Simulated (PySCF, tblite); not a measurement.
**C4H7NOSe: geometry, infrared bands and NMR shifts**

Aim: predict the infrared bands and NMR shifts of C4H7NOSe (`CC[Se@](=O)CC#N`).

Programs: tblite 0.8.0 and PySCF 2.14.0, with density-fitted response routines of our own. Each step states its level of theory. These are calculated values for one molecule in the gas phase, unless marked as measured. Atoms are numbered from 0 throughout.

## Step 1: Starting geometry

14 atoms, charge 0, multiplicity 1; geometry from: force field or distance geometry start.

Bonds of the start (Å): C0–C1 1.50, C1–Se2 1.91, Se2–O3 1.62, Se2–C4 1.91, C4–C5 1.47, C5–N6 1.16, C0–H7 1.10, C0–H8 1.11, C0–H9 1.12, C1–H10 1.12, C1–H11 1.10, C4–H12 1.11, C4–H13 1.10.

## Step 2: Geometry optimisation with GFN2-xTB

What the job is given:

```
{"job": {"kind": "relax", "xc": "GFN2-xTB", "basis": "xTB"}, "charge": 0, "multiplicity": 1}
C     -2.267700     0.477800     0.466900
C     -0.784300     0.657800     0.341200
Se     0.202300    -0.893500    -0.183200
O     -0.577800    -2.305500    -0.102800
C      2.047200    -0.933500     0.299900
C      2.556100     0.431500     0.124800
N      2.963800     1.513000    -0.020000
H     -2.632700    -0.362400    -0.135000
H     -2.729100     1.414300     0.098000
H     -2.541000     0.340400     1.541400
H     -0.379900     1.081500     1.294500
H     -0.632800     1.432800    -0.421200
H      2.537800    -1.640800    -0.397000
H      2.237400    -1.213800     1.350400
```

The run is started by

```bash
$ OMP_NUM_THREADS=1 python probes_run.py task.json out
```

One launch serves the whole session: the jobs run in the order shown.

The program printed:

```text
step      E/eV     max force
  0    -603.17202    4.975
  1    -603.56046    7.115
  2    -603.78474    5.161
  3    -604.11574    1.234
  4    -604.17733    0.638
  5    -604.23387    0.932
  6    -604.26517    0.687
  7    -604.30364    0.667
  8    -604.34570    0.616
  9    -604.38783    0.867
 10    -604.42433    0.697
 11    -604.45249    0.470
 12    -604.47295    0.426
 13    -604.48912    0.379
 14    -604.50078    0.286
 15    -604.51145    0.285
 16    -604.52108    0.288
 17    -604.52753    0.206
 18    -604.53088    0.198
 19    -604.53341    0.170
 20    -604.53683    0.181
 21    -604.54041    0.188
 22    -604.54275    0.123
 23    -604.54396    0.086
 24    -604.54491    0.085
 25    -604.54595    0.092
 26    -604.54705    0.088
 27    -604.54784    0.063
 28    -604.54837    0.064
 29    -604.54902    0.077
 30    -604.55001    0.107
 31    -604.55134    0.117
 32    -604.55301    0.145
 33    -604.55529    0.187
 34    -604.55876    0.198
 35    -604.56388    0.223
 36    -604.57045    0.230
 37    -604.57660    0.139
 38    -604.58014    0.136
 39    -604.58164    0.124
 40    -604.58243    0.182
 41    -604.58437    0.129
 42    -604.58663    0.101
 43    -604.58913    0.105
 44    -604.59062    0.103
 45    -604.59235    0.109
 46    -604.59763    0.148
 47    -604.60390    0.224
 48    -604.61220    0.285
 49    -604.61980    0.291
 50    -604.62654    0.279
 51    -604.63524    0.303
 52    -604.64215    0.313
 53    -604.64794    0.181
 54    -604.65238    0.161
 55    -604.65431    0.111
 56    -604.65611    0.098
 57    -604.65750    0.104
 58    -604.65845    0.120
 59    -604.65926    0.078
 60    -604.65984    0.064
 61    -604.66060    0.073
 62    -604.66109    0.083
 63    -604.66180    0.064
 64    -604.66213    0.038
 65    -604.66230    0.027
 66    -604.66242    0.027
 67    -604.66258    0.040
 68    -604.66274    0.047
 69    -604.66290    0.039
 70    -604.66305    0.036
 71    -604.66325    0.042
 72    -604.66347    0.064
 73    -604.66368    0.069
 74    -604.66382    0.045
 75    -604.66391    0.029
 76    -604.66401    0.025
 77    -604.66412    0.051
 78    -604.66426    0.061
 79    -604.66441    0.046
 80    -604.66457    0.039
 81    -604.66474    0.034
 82    -604.66493    0.061
 83    -604.66515    0.076
 84    -604.66537    0.066
 85    -604.66556    0.041
 86    -604.66573    0.047
 87    -604.66591    0.068
 88    -604.66617    0.077
 89    -604.66652    0.078
 90    -604.66692    0.058
 91    -604.66732    0.052
 92    -604.66776    0.068
 93    -604.66821    0.077
 94    -604.66861    0.062
 95    -604.66888    0.042
 96    -604.66909    0.044
 97    -604.66933    0.071
 98    -604.66973    0.103
 99    -604.67031    0.126
100    -604.67095    0.099
101    -604.67139    0.080
102    -604.67157    0.094
103    -604.67193    0.042
104    -604.67213    0.035
105    -604.67234    0.043
106    -604.67244    0.051
107    -604.67254    0.031
108    -604.67259    0.026
109    -604.67265    0.016
110    -604.67268    0.013
111    -604.67271    0.009
```

The steps of the relaxation: (not every step is listed)

| step | energy from step 0 (eV) | largest force (eV/Å) |
| --- | --- | --- |
| 0 | 0.0000 | 4.9747 |
| 1 | -0.3884 | 7.1153 |
| 2 | -0.6127 | 5.1607 |
| 3 | -0.9437 | 1.2338 |
| 4 | -1.0053 | 0.6375 |
| 5 | -1.0619 | 0.9324 |
| 6 | -1.0932 | 0.6872 |
| 7 | -1.1316 | 0.6667 |
| 8 | -1.1737 | 0.6163 |
| 17 | -1.3555 | 0.2065 |
| 26 | -1.3750 | 0.0877 |
| 35 | -1.3919 | 0.2234 |
| 44 | -1.4186 | 0.1031 |
| 53 | -1.4759 | 0.1809 |
| 62 | -1.4891 | 0.0830 |
| 71 | -1.4912 | 0.0421 |
| 80 | -1.4926 | 0.0391 |
| 89 | -1.4945 | 0.0778 |
| 98 | -1.4977 | 0.1035 |
| 106 | -1.5004 | 0.0508 |
| 107 | -1.5005 | 0.0313 |
| 108 | -1.5006 | 0.0259 |
| 109 | -1.5006 | 0.0163 |
| 110 | -1.5007 | 0.0135 |
| 111 | -1.5007 | 0.0088 |

Close pairs (by a distance rule), those that changed most:

| bond | before (Å) | after (Å) | change (Å) |
| --- | --- | --- | --- |
| Se2–C4 | 1.908 | 2.022 | +0.115 |
| C1–Se2 | 1.912 | 1.985 | +0.073 |
| C4–C5 | 1.467 | 1.423 | -0.045 |
| C0–H9 | 1.117 | 1.090 | -0.027 |
| C1–H10 | 1.119 | 1.093 | -0.026 |
| C5–N6 | 1.165 | 1.145 | -0.020 |
| C0–H8 | 1.107 | 1.088 | -0.019 |
| Se2–O3 | 1.615 | 1.597 | -0.018 |

The final coordinates are the input of the step that follows.

## Step 3: Vibrational analysis with GFN2-xTB

What the job is given:

```
{"job": {"kind": "ir", "xc": "GFN2-xTB", "basis": "xTB"}, "charge": 0, "multiplicity": 1}
C     -2.194287     0.521735     0.326440
C     -0.682991     0.556767     0.445064
Se     0.043994    -1.124354    -0.320592
O     -0.424573    -2.249568     0.711061
C      1.944724    -0.775640     0.276011
C      2.414172     0.489426    -0.174641
N      2.760593     1.516673    -0.541596
H     -2.500367     0.529188    -0.719127
H     -2.636829     1.381960     0.824796
H     -2.576638    -0.385780     0.794298
H     -0.368558     0.577068     1.491956
H     -0.241787     1.392118    -0.096756
H      2.548594    -1.593188    -0.127034
H      1.913277    -0.836878     1.367976
```

The program printed:

```text
mode    cm-1     km/mol
  1      46.7     14.78
  2      58.1      1.67
  3     104.4     15.37
  4     147.8      5.99
  5     195.0      3.56
  6     232.5      3.44
  7     268.8      8.85
  8     289.7      8.09
  9     374.0      1.51
 10     393.6     17.99
 11     517.8     30.02
 12     585.2     49.78
 13     739.3     10.01
 14     758.4     39.73
 15     858.2    210.87
 16     960.4      6.89
 17     994.7      1.47
 18     999.6      5.18
 19    1018.2      0.94
 20    1071.7      0.54
 21    1111.2     37.88
 22    1205.9     11.93
 23    1212.1      2.74
 24    1364.0     16.46
 25    1396.4      9.16
 26    1420.6      0.87
 27    1479.4      4.78
 28    1483.9      7.96
 29    2389.4    245.05
 30    2936.4      1.05
 31    2944.6      3.81
 32    2950.2      3.91
 33    2996.2      6.09
 34    3015.7     12.31
 35    3018.9     21.72
 36    3030.2     19.07
```

Which atoms move in the most intense modes:

| cm⁻¹ | km/mol | atoms |
| --- | --- | --- |
| 518 | 30.0 | C1 65 %, Se2 13 % |
| 585 | 49.8 | C4 50 %, C5 26 % |
| 758 | 39.7 | H10 22 %, H11 20 %, C1 12 % |
| 858 | 210.9 | O3 83 %, Se2 16 % |
| 1111 | 37.9 | C4 39 %, H12 30 %, H13 23 % |
| 2389 | 245.1 | C5 60 %, N6 39 % |
| 3019 | 21.7 | H7 89 % |
| 3030 | 19.1 | H8 90 % |

## Step 4: Nuclear shieldings: PBE0/pcSseg-1

Settings changed since step 3:

```diff
@@ -1,2 +1,2 @@
-{"job": {"kind": "ir", "xc": "GFN2-xTB", "basis": "xTB"}, "charge": 0, "multiplicity": 1}
+{"job": {"kind": "nmr", "xc": "PBE0", "basis": "pcSseg-1"}, "charge": 0, "multiplicity": 1}
 C     -2.194287     0.521735     0.326440
```

Method: GIAO PBE0/pcSseg-1 NMR shielding, non-relativistic, gas phase.

The program printed:

```text
coarse grid: 55656 points
cycle   1  E = -2686.9352206146  dE =  5.200e-02  |g| = 1.287e+00  |ddm| = 3.686e+00
cycle   2  E = -2684.6753942786  dE =  2.260e+00  |g| = 3.301e+00  |ddm| = 4.525e+00
cycle   3  E = -2687.1116635734  dE = -2.436e+00  |g| = 5.606e-01  |ddm| = 4.181e+00
cycle   4  E = -2687.1670650817  dE = -5.540e-02  |g| = 2.848e-01  |ddm| = 7.755e-01
cycle   5  E = -2687.1791195409  dE = -1.205e-02  |g| = 1.484e-01  |ddm| = 3.020e-01
cycle   6  E = -2687.1836020971  dE = -4.483e-03  |g| = 3.425e-02  |ddm| = 1.084e-01
cycle   7  E = -2687.1838426601  dE = -2.406e-04  |g| = 8.627e-03  |ddm| = 3.328e-02
cycle   8  E = -2687.1838606783  dE = -1.802e-05  |g| = 2.325e-03  |ddm| = 9.545e-03
cycle   9  E = -2687.1838619574  dE = -1.279e-06  |g| = 6.724e-04  |ddm| = 3.294e-03
final grid: 117712 points
cycle  10  E = -2687.1838248580  dE =  5.733e-08  |g| = 9.070e-04  |ddm| = 1.760e-03
cycle  11  E = -2687.1838245773  dE =  2.807e-07  |g| = 1.445e-03  |ddm| = 2.052e-03
cycle  12  E = -2687.1838250473  dE = -4.700e-07  |g| = 2.874e-04  |ddm| = 1.296e-03
cycle  13  E = -2687.1838250637  dE = -1.637e-08  |g| = 4.007e-05  |ddm| = 2.826e-04
cycle  14  E = -2687.1838250641  dE = -3.902e-10  |g| = 7.688e-06  |ddm| = 4.068e-05
converged SCF energy = -2687.1838250641

GIAO shielding tensors (ppm)
atom      isotropic    diamagn.    paramagn.     s11        s22        s33       span
  0 C      177.280     246.320     -69.040    166.119    177.981    187.739     21.621
  1 C      133.680     253.427    -119.747    113.994    114.489    172.556     58.562
  2 Se     810.559    2995.693   -2185.134    376.530    679.601   1375.547    999.016
  3 O      216.862     401.142    -184.280    -19.317    251.662    418.241    437.558
  4 C      147.696     253.484    -105.788    116.170    144.029    182.888     66.718
  5 C       68.490     261.571    -193.082    -46.337    -40.327    292.133    338.470
  6 N      -44.342     339.690    -384.033   -207.765   -200.572    275.310    483.076
  7 H       30.516      29.465       1.051     25.677     28.451     37.420     11.743
  8 H       29.994      27.971       2.023     24.993     26.954     38.036     13.042
  9 H       29.798      29.263       0.535     24.500     29.588     35.307     10.807
 10 H       29.024      32.922      -3.897     23.948     29.782     33.343      9.394
 11 H       28.553      33.739      -5.187     23.083     29.242     33.332     10.249
 12 H       28.162      27.897       0.265     23.872     27.073     33.543      9.671
 13 H       28.869      29.898      -1.029     25.823     27.568     33.217      7.395
```

Run time: 43 s. Hardware: 1 thread of Arm Neoverse N1, shared host; peak memory 0.75 GiB.

The references, computed at this level on geometries of the same kind, shield at (ppm): ¹H TMS 31.72, ¹³C TMS 186.9, ¹⁵N NH3 267.7, ¹⁷O H2O 336.1, ⁷⁷Se Me2Se 1758. Their shielding less the atom's gives the shift. The references are single molecules in the gas phase, so shifts against H2O, NH3, PH3, H3PO4 or CFCl3 are not on the usual liquid scales and can be off by tens of ppm. Atoms listed in one row are averaged.

| atoms | environment | σ (ppm) | δ (ppm) |
| --- | --- | --- | --- |
| C5 | nitrile carbon | 68.5 | 118.4 |
| C1 | sp3 CH2 bonded to Se | 133.7 | 53.2 |
| C4 | sp3 CH2 bonded to Se, α to a nitrile | 147.7 | 39.2 |
| C0 | methyl carbon | 177.3 | 9.6 |
| H12 | hydrogen on an sp3 CH2 bonded to Se, α to a nitrile | 28.16 | 3.55 |
| H11 | hydrogen on an sp3 CH2 bonded to Se | 28.55 | 3.16 |
| H13 | hydrogen on an sp3 CH2 bonded to Se, α to a nitrile | 28.87 | 2.85 |
| H10 | hydrogen on an sp3 CH2 bonded to Se | 29.02 | 2.69 |
| H7, H8, H9 | hydrogen on a methyl carbon | 30.10 | 1.61 |
| Se2 | selenium bonded to 2 C, O | 811 | 948 |
| O3 | oxygen bonded to Se | 216.9 | 119.2 |
| N6 | nitrile nitrogen | -44.3 | 312.1 |

The run also stored atomic charges by several schemes (e):

| atoms | Mulliken | IAO | Hirshfeld | ESP fit |
| --- | --- | --- | --- | --- |
| C0 | -0.27 | -0.43 | -0.12 | -0.36 |
| C1 | -0.36 | -0.42 | -0.09 | -0.05 |
| Se2 | 0.66 | 1.17 | 0.45 | 0.39 |
| O3 | -0.70 | -0.90 | -0.39 | -0.46 |
| C4 | -0.28 | -0.48 | -0.08 | -0.49 |
| C5 | 0.05 | 0.13 | 0.07 | 0.37 |
| N6 | -0.24 | -0.24 | -0.22 | -0.45 |

Mayer bond orders: C0–C1 1.04, C1–Se2 0.92, Se2–O3 1.55, Se2–C4 0.87, C4–C5 1.00, C5–N6 3.01.

## Step 5: Results

| quantity | value |
| --- | --- |
| strongest single infrared mode (GFN2-xTB) | 2389 cm⁻¹, 245 km/mol |
| zero-point energy (GFN2-xTB) | 63.7 kcal/mol |
| ¹³C shifts against TMS (PBE0/pcSseg-1) | 118.4, 53.2, 39.2, 9.6 ppm |
| ¹H shifts against TMS (PBE0/pcSseg-1, means over atoms taken as alike) | 3.55, 3.16, 2.85, 2.69, 1.61 ppm |
| ⁷⁷Se shifts against Me2Se (PBE0/pcSseg-1) | 948 ppm |
| ¹⁷O shifts against H2O (PBE0/pcSseg-1) | 119.2 ppm |
| ¹⁵N shifts against NH3 (PBE0/pcSseg-1) | 312.1 ppm |

**Reading.** The optimisation took 111 steps and gained 1.501 eV; among the close pairs (by a distance rule), Se2–C4 changed most, from 1.908 to 2.022 Å. All 36 modes are real, so the xTB geometry is a minimum. The strongest single mode, at 2389 cm⁻¹, moves mainly C5 and N6. GFN2-xTB is a fitted tight-binding method: band positions and strengths are rough. Its intensities can rank the bands wrongly. The most deshielded carbon is C5 (nitrile carbon), at 118.4 ppm: C≡N carbons fall here, among the sp2 signals but without a proton. At PBE0/pcSseg-1: The largest span, 999 ppm, is at Se2, where the paramagnetic term is -2185 ppm. Spin-orbit coupling is left out, which matters for shieldings and couplings at and beside the heavy atoms.
